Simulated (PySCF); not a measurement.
# C4H4BrPS: the cost of one run

Computed with PySCF 2.14.0 and routines of our own; the level stands in each step. Atoms count from 0.

## (1) The starting structure

11 atoms, charge 0, multiplicity 1; geometry from: GFN2-xTB.

## (2) Excited states: TDA B3LYP/def2-SVP

What the job is given:

```
{"job": {"kind": "states", "xc": "B3LYP", "basis": "def2-SVP", "tda": true, "soc": true, "nstates": 8, "ntriplets": 5, "nquad": 4}, "charge": 0, "multiplicity": 1}
C     -2.112499    -0.068521     0.147596
C     -0.626365    -0.114206     0.030632
P      0.286814    -1.545548    -0.214964
C      1.834213    -0.692768    -0.225248
C      1.790388     0.646635    -0.056196
Br     3.304407     1.784732    -0.030226
S      0.240560     1.379102     0.150638
H     -2.519048    -1.072273     0.046242
H     -2.414587     0.336379     1.113939
H     -2.545454     0.564762    -0.627463
H      2.766995    -1.215624    -0.360914
```

Method: TDA B3LYP/def2-SVP excited states, vertical, gas phase, spin-orbit mean-field couplings.

Started as:

```
OMP_NUM_THREADS=1 python excited_run.py task.json out
```

This one command runs all jobs of the session in turn.

Q: Estimate the wall time and peak memory of this first job on 1 thread of Intel Xeon 6975P-C, shared host.

About 15 s, with a peak of 0.67 GiB.
